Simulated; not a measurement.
# CH5ClSeSi, SMILES C[SiH](Cl)[SeH]: a rigid scan of one bond angle

Program: an electronic-structure code through its Python package.

Notebook, run cell by cell (the value of a cell's last expression is shown):

```python
import dft as az
from ase import Atoms
```

```python
atoms = Atoms(["C", "Si", "Cl", "Se", "H", "H", "H", "H", "H"], positions=[
    [0.0019, 0.4827, -1.0603],
    [0.3092, -0.7192, 0.2712],
    [2.0719, -0.2082, 1.2153],
    [-1.3147, -0.693, 1.7859],
    [-0.9946, 0.2528, -1.5959],
    [-0.1378, 1.5545, -0.6262],
    [0.8076, 0.5248, -1.8071],
    [0.4722, -2.0395, -0.327],
    [-1.1274, 0.7989, 2.1269],
])

# start the scan from a relaxed geometry
first = (
    az.Crystal.molecule_from_ase(atoms).calculation()
    .basis(gaussian="def2-SVP")
    .functional("r2scan")
    .relax(force_tolerance=0.02, max_steps=80)
)
atoms.positions = first.run(threads=1).report["positions_ang"]
```

```python
rows = []
for angle in [90, 100, 110, 120, 135, 150, 165, 179]:
    bent = atoms.copy()
    bent.set_angle(1, 3, 8, angle, indices=[8])
    calc = (
        az.Crystal.molecule_from_ase(bent).calculation()
        .basis(gaussian="def2-SVP")
        .functional("r2scan")
    )
    rows.append((angle, calc.run(threads=1).report["free_energy_ev"]))
floor = min(e for _, e in rows)
for angle, e in rows:
    print(f"angle Si1-Se3-H8 = {angle:3d} deg   {1000 * (e - floor):9.1f} meV")
```

    angle Si1-Se3-H8 =  90 deg         0.0 meV
    angle Si1-Se3-H8 = 100 deg        22.8 meV
    angle Si1-Se3-H8 = 110 deg       142.8 meV
    angle Si1-Se3-H8 = 120 deg       350.0 meV
    angle Si1-Se3-H8 = 135 deg       792.9 meV
    angle Si1-Se3-H8 = 150 deg      1324.5 meV
    angle Si1-Se3-H8 = 165 deg      1810.4 meV
    angle Si1-Se3-H8 = 179 deg      2046.4 meV

The scan is rigid, and the energies are electronic, in a modest basis. The zero is the lowest point of the grid, which needn't be the minimum. Hardware and time: 2.2 min on 1 thread of Arm Neoverse V1 (shared host), peak memory 0.24 GiB.
